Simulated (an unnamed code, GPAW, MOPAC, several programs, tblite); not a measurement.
# P (a single layer) from cheap methods to r2SCAN, part 2 of 2

How much accuracy does each second buy? P as a single layer in vacuum is computed with 9 methods, from the cheapest up to r2SCAN.

Several programs; a static lattice, no spin polarisation. Earlier steps stand in the parts before.

**5. coarse PBE (low cutoff and mesh, the unnamed code)**

Input file input.yaml:

```yaml
crystal:
  lattice:
    - [4.6274950459, 0.0, 0.0]
    - [0.0, 3.2918636266, 0.0]
    - [0.0, 0.0, 27.8195791164]
  atoms:
    - { symbol: P, position: [0.091237916, 0.0, 0.378932844] }
    - { symbol: P, position: [0.408762084, 0.5, 0.378932844] }
    - { symbol: P, position: [0.591237916, 0.5, 0.3040393865] }
    - { symbol: P, position: [0.908762084, 0.0, 0.3040393865] }
  periodic: [true, true, false]
kpoints:
  mp_grid: { grid: [2, 4, 1] }
  band_path:
    path:
      - [0.0, 0.0, 0.0]
      - [0.5, 0.0, 0.0]
      - [0.5, 0.5, 0.0]
      - [0.0, 0.5, 0.0]
      - [0.0, -0.049479, 0.0]
    npoints: 1
hamiltonian:
  xc: pbe
scf:
  occupations: { method: fermi_dirac, width: 0.02 }
  n_extra_bands: 5
output:
  forces: true
  stress: true
  eigenvalues: true
basis:
  ecutwfc: 260
```

Command:

```
> dft run input.yaml --threads 2 --pin off --max-ram 3686MiB --backend cpu --events-out ev --progress --plain --runs-dir out
```

What it wrote, shortened:

```text
Warning: basis.ecutwfc = 260 eV is below the records' recommended 420 eV, and the density's cutoff is lower with it unless basis.ecutrho_ratio is high enough to keep the records' density cutoff: compare with a run at a higher cutoff
Warning: RAYON_NUM_THREADS=2 ignored (pool sized by the plan → 2); use --threads N
scf.n_extra_bands = 5 over 10 filled bands (N_el = 20.0): the run solves 15 bands
[...]
Pseudopotentials: kind: paw
Pseudopotential: P, paw, valence charge 5, recommended cutoff 420 eV (normal), P.paw
Functional definition: PBE
[...]
Crystal: 4 atoms, lattice volume = 423.778 Å³
Basis set: ecut = 260 eV, 4069 PW (Γ), exchange–correlation on 50×36×300 points (8 copies of the dense FFT grid, shifted against one another)
Bands: 15, of which v1, the nominal top of the filled ones, is band 10 counted from 1 (9 counted from 0)
Symmetry: 8 space group operations
Space group: Pmna (ITA 53), of the structure as read, at distance tolerance 7.5e-5 Å
k-points: 6 of 8
[...]
SCF iter   1: F=—  HF=-3021.914962 eV  |F-HF|=—  |Δ(HF+E_count)|=         —  Δρ=2.04e-3  dr2=1.31e-2  ethr=1.77e-3  ⟨swp⟩=13.0  Hψ=919  notcnv=0
[...]
SCF iter   6: F=-3021.917311 eV  HF=-3021.917311 eV  |F-HF|=2.80e-10  |Δ(HF+E_count)|=   5.30e-7  Δρ=9.95e-7  dr2=5.31e-9  ethr=5.00e-10  ⟨swp⟩=14.5  Hψ=657  notcnv=0
[...]
NSCF: frozen V_eff on 5 k-points
SCF converged after 6 iterations
Free energy (F): -3021.917311 eV
[...]
E sigma→0 (E₀):  -3021.917311 eV
Fermi energy:    -4.555124 eV
[...]
--- Forces (eV/Å), atoms counted from 1 ---
  atom   1  P     -0.33286344     0.00000000    -0.08836120
  atom   2  P      0.33286344     0.00000000    -0.08836120
  atom   3  P     -0.33286344     0.00000000     0.08836120
  atom   4  P      0.33286344     0.00000000     0.08836120
[...]
--- 2D stress c σ (N/m, compression-positive) ---
        0.230360       0.000000       0.000000
        0.000000       2.779332       0.000000
        0.000000       0.000000       0.000000
  P = ½ c Tr σ = 1.5048 N/m
--- Band table (eV; the first three rows and the last of 6) ---
  k-point 0: bands = ["-20.1007", "-17.6169", "-14.2238", "-10.7780", "-9.6323", "-9.5684", "-8.4858", "-6.9050", "-6.6637", "-5.0125", "-4.0978", "-3.4603", "-2.4165", "-1.7457", "-0.6654"]
[...]
```

It took 1.4 s on 2 threads of Arm Neoverse V1, shared host; peak memory 0.35 GiB.

Gap 0.91 eV.

**6. GLLB-SC (model potential, GPAW 26.7.0)**

GLLB-SC adds a derivative discontinuity to the Kohn-Sham gap; it has no energy to relax with.

Input file run.py:

```python
import json
from ase import Atoms
from gpaw import GPAW, PW, FermiDirac

atoms = Atoms(['P', 'P', 'P', 'P'],
              cell=[[4.62749505, 0.0, 0.0], [0.0, 3.29186363, 0.0], [0.0, 0.0, 27.81957912]],
              scaled_positions=[[0.091237916, 0.0, 0.378932844], [0.408762084, 0.5, 0.378932844], [0.591237916, 0.5, 0.304039386], [0.908762084, 0.0, 0.304039386]],
              pbc=True)
calc = GPAW(mode=PW(400), xc='GLLBSC', kpts={'size': (4, 6, 1), 'gamma': True},
            occupations=FermiDirac(0.02), maxiter=100, legacy_gpaw=True, txt='gpaw.txt')
atoms.calc = calc
res = {'energy': atoms.get_potential_energy(force_consistent=True)}
res['electrons'] = calc.get_number_of_electrons()
res['k'] = calc.get_ibz_k_points().tolist()
res['levels'] = [calc.get_eigenvalues(kpt=i).tolist() for i in range(len(res['k']))]
points = [[0.0, 0.0, 0.0], [0.5, 0.0, 0.0], [0.5, 0.5, 0.0], [0.0, 0.5, 0.0], [0.0, -0.049479, 0.0]]
bands = calc.fixed_density(kpts=points, symmetry='off', nbands=round(res['electrons']) // 2 + 6, convergence={'bands': -2}, txt='bands.txt')
res['points'] = [bands.get_eigenvalues(kpt=i).tolist() for i in range(len(points))]
homo, lumo = bands.get_homo_lumo()
potential = calc.hamiltonian.xc.response.calculate_discontinuity_potential(homo, lumo)
res['discontinuity'] = bands.hamiltonian.xc.response.calculate_discontinuity(potential)
json.dump(res, open('results.json', 'w'))
print('free energy (eV):', round(res['energy'], 5))
```

Command:

```
> python run.py
```

What it wrote, shortened:

```text
[...]
  mode: {ecut: 400.0,
[...]
    cutoffs:
[...]
  Cutoff energy: 400.000 eV
[...]
  Total Charge: 0.000000
[...]
Number of atoms: 4
[...]
Number of bands in calculation: 16
Number of valence electrons: 20
[...]
iter:   1   -22.298840
[...]
iter:  18   -22.828896c  -7.52c -4.91c
Converged after 18 iterations.
Dipole moment: (-0.000003, -0.000000, 0.000211) |e|*Ang
Energy contributions relative to reference atoms: (reference = -37145.660166)
Kinetic:        +54.457524
Potential:      -51.239798
External:        +0.000000
XC:             -26.069001
Entropy (-ST):   -0.000000
Local:           +0.022379
SIC:             +0.000000
--------------------------
Free energy:    -22.828896
Extrapolated:   -22.828896
GLLBSC response reference energy: -3.84159 eV (from HOMO)
[...]
 Kpt  Band  Eigenvalues  Occupancy
  0     8     -5.41786    2.00000
  0     9     -3.84169    2.00000
  0    10     -2.62761    0.00000
  0    11     -2.01151    0.00000
  1     8     -5.34952    2.00000
  1     9     -3.96140    2.00000
  1    10     -2.31958    0.00000
  1    11     -1.62293    0.00000
Fermi level: -3.23361
Gap: 1.214 eV
Transition (v -> c):
  (s=0, k=0, n=9, [0.00, 0.00, 0.00]) -> (s=0, k=0, n=10, [0.00, 0.00, 0.00])
No difference between direct/indirect transitions
free energy (eV): -22.8289
```

Kohn-Sham gap 1.21 eV; with the derivative discontinuity of 0.55 eV the gap is 1.76 eV.

**7. PBE (plane waves, the unnamed code)**

input.yaml: that of step 5 with these lines changed.

```diff
@@ -12,3 +12,3 @@
 kpoints:
-  mp_grid: { grid: [2, 4, 1] }
+  mp_grid: { grid: [6, 8, 1] }
   band_path:
@@ -24,3 +24,3 @@
 scf:
-  occupations: { method: fermi_dirac, width: 0.02 }
+  occupations: { method: fixed }
   n_extra_bands: 5
@@ -30,3 +30 @@
   eigenvalues: true
-basis:
-  ecutwfc: 260
```

Command:

```
> dft run input.yaml --threads 2 --pin off --max-ram 3686MiB --backend cpu --events-out ev --progress --plain --runs-dir out
```

What it wrote, shortened:

```text
Warning: RAYON_NUM_THREADS=2 ignored (pool sized by the plan → 2); use --threads N
scf.n_extra_bands = 5 over 10 filled bands (N_el = 20.0): the run solves 15 bands
[...]
[... 3 set-up lines as earlier in the session ...]
[...]
Crystal: 4 atoms, lattice volume = 423.778 Å³
Basis set: ecut = 420 eV, 8373 PW (Γ), exchange–correlation on 64×48×384 points (8 copies of the dense FFT grid, shifted against one another)
Bands: 15, of which v1, the nominal top of the filled ones, is band 10 counted from 1 (9 counted from 0)
[... 2 set-up lines as earlier in the session ...]
k-points: 20 of 48
[...]
SCF iter   1: F=—  HF=-3022.644657 eV  |F-HF|=—  |Δ(HF+E_count)|=         —  Δρ=1.11e-3  dr2=7.61e-3  ethr=1.77e-3  ⟨swp⟩=7.5  Hψ=2146  notcnv=0  defer=58
[...]
SCF iter   6: F=-3022.643934 eV  HF=-3022.643934 eV  |F-HF|=4.98e-9  |Δ(HF+E_count)|=   5.69e-7  Δρ=6.85e-7  dr2=1.54e-9  ethr=5.00e-10  ⟨swp⟩=20.6  Hψ=2984  notcnv=0
[...]
NSCF: frozen V_eff on 5 k-points
SCF converged after 6 iterations
Free energy (F): -3022.643934 eV
[...]
E sigma→0 (E₀):  -3022.643934 eV
Fermi energy:    -5.030570 eV
[...]
--- Forces (eV/Å), atoms counted from 1 ---
  atom   1  P     -0.21873771    -0.00000000     0.13719343
  atom   2  P      0.21873771    -0.00000000     0.13719343
  atom   3  P     -0.21873771    -0.00000000    -0.13719343
  atom   4  P      0.21873771    -0.00000000    -0.13719343
[...]
--- 2D stress c σ (N/m, compression-positive) ---
        0.900121       0.000000       0.000000
        0.000000       0.681250       0.000000
        0.000000       0.000000       0.000000
  P = ½ c Tr σ = 0.7907 N/m
--- Band table (eV; the first three rows and the last of 20) ---
  k-point 0: bands = ["-20.1343", "-17.6561", "-14.2926", "-10.7827", "-9.6987", "-9.5791", "-8.4845", "-6.9019", "-6.6741", "-5.0306", "-4.1160", "-3.4997", "-2.4443", "-1.7548", "-0.6654"]
[...]
```

Run time: 6.5 s. Hardware: 2 threads of Arm Neoverse V1, shared host; peak memory 0.56 GiB.

Gap 0.91 eV.

**8. r2SCAN (plane waves, the unnamed code)**

input.yaml: that of step 7 with these lines changed.

```diff
@@ -22,3 +22,3 @@
 hamiltonian:
-  xc: pbe
+  xc: r2scan
 scf:
```

Command:

```
> dft run input.yaml --threads 2 --pin off --max-ram 3686MiB --backend cpu --events-out ev --progress --plain --runs-dir out
```

What it wrote, shortened:

```text
Warning: RAYON_NUM_THREADS=2 ignored (pool sized by the plan → 2); use --threads N
scf.n_extra_bands = 5 over 10 filled bands (N_el = 20.0): the run solves 15 bands
[...]
[... 1 set-up line as earlier in the session ...]
Pseudopotential: P, paw, valence charge 5, recommended cutoff 500 eV (meta_gga), P.paw
Functional definition: r2SCAN
[...]
Crystal: 4 atoms, lattice volume = 423.778 Å³
Basis set: ecut = 500 eV, 10725 PW (Γ), exchange–correlation on 144×100×864 points (64 copies of the dense FFT grid, shifted against one another)
Bands: 15, of which v1, the nominal top of the filled ones, is band 10 counted from 1 (9 counted from 0)
[... 2 set-up lines as earlier in the session ...]
k-points: 20 of 48
[...]
SCF iter   1: F=—  HF=-3036.495958 eV  |F-HF|=—  |Δ(HF+E_count)|=         —  Δρ=2.27e-3  dr2=3.32e-2  dr2_τ=3.29e-2  ethr=1.77e-3  ⟨swp⟩=7.0  Hψ=2138  notcnv=0  defer=57
[...]
SCF iter   6: F=-3036.519178 eV  HF=-3036.519178 eV  |F-HF|=4.32e-8  |Δ(HF+E_count)|=   1.98e-6  Δρ=1.67e-6  dr2=1.29e-8  dr2_τ=3.07e-10  ethr=5.00e-10  ⟨swp⟩=21.3  Hψ=3173  notcnv=0
[...]
NSCF: frozen V_eff on 5 k-points
SCF converged after 6 iterations
Free energy (F): -3036.519178 eV
[...]
E sigma→0 (E₀):  -3036.519178 eV
Fermi energy:    -5.206606 eV
[...]
--- Forces (eV/Å), atoms counted from 1 ---
  atom   1  P      0.00039716     0.00000000     0.00203208
  atom   2  P     -0.00039716     0.00000000     0.00203208
  atom   3  P      0.00039716     0.00000000    -0.00203208
  atom   4  P     -0.00039716     0.00000000    -0.00203208
[...]
--- 2D stress c σ (N/m, compression-positive) ---
        0.043740       0.000000       0.000000
        0.000000      -0.007338       0.000000
        0.000000       0.000000       0.000000
  P = ½ c Tr σ = 0.0182 N/m
--- Band table (eV; the first three rows and the last of 20) ---
  k-point 0: bands = ["-21.0537", "-18.4421", "-14.8929", "-11.2448", "-10.0101", "-9.9516", "-8.8631", "-7.1938", "-6.9111", "-5.2066", "-4.1161", "-3.4007", "-2.3133", "-1.7232", "-0.3360"]
[...]
```

It took 19 s on 2 threads of Arm Neoverse V1, shared host; peak memory 1.4 GiB.

Gap 1.09 eV.

**9. Cost against accuracy**

Run the same way but not shown above: PM6, GFN2-xTB (tblite).

Gap and time are those of the single point on the reference cell. Times are rough (shared host). GLLB-SC's gap includes its derivative discontinuity.

```csv
method,kind,gap (eV),atoms computed,CPU time
PM6,semi-empirical,6.92,24,-
PM7,semi-empirical,3.93,24,-
GFN1-xTB (tblite),tight binding,1.77,24,-
GFN2-xTB (tblite),tight binding,1.56,24,-
PBE/single-zeta,small basis,0.90,4,-
coarse PBE,low cutoff and mesh,0.91,4,2.5 s
GLLB-SC,model potential,1.76,4,-
PBE,plane waves,0.91,4,13 s
r2SCAN,plane waves,1.09,4,38 s
```

**10. Results**

What follows sums up all 2 parts.

```
                                      quantity                                                            value
                                        r2SCAN                                                      gap 1.09 eV
gap: nearest and farthest of the other methods  PBE/single-zeta, coarse PBE (about 0.19 eV off); PM6 (+5.83 eV)
```

What this shows: For the gap (full PBE left aside), PBE/single-zeta, coarse PBE tie for nearest to r2SCAN; PM6 is farthest. A minimal basis or a coarse cutoff and mesh shifts results by its own error, so closeness to r2SCAN can be chance. Cluster runs see only the k-points that fold onto the zone centre, so their gaps can miss the band edges. GLLB-SC is compared with its derivative discontinuity added. r2SCAN is a yardstick, not the truth: it usually gives gaps below the measured ones.
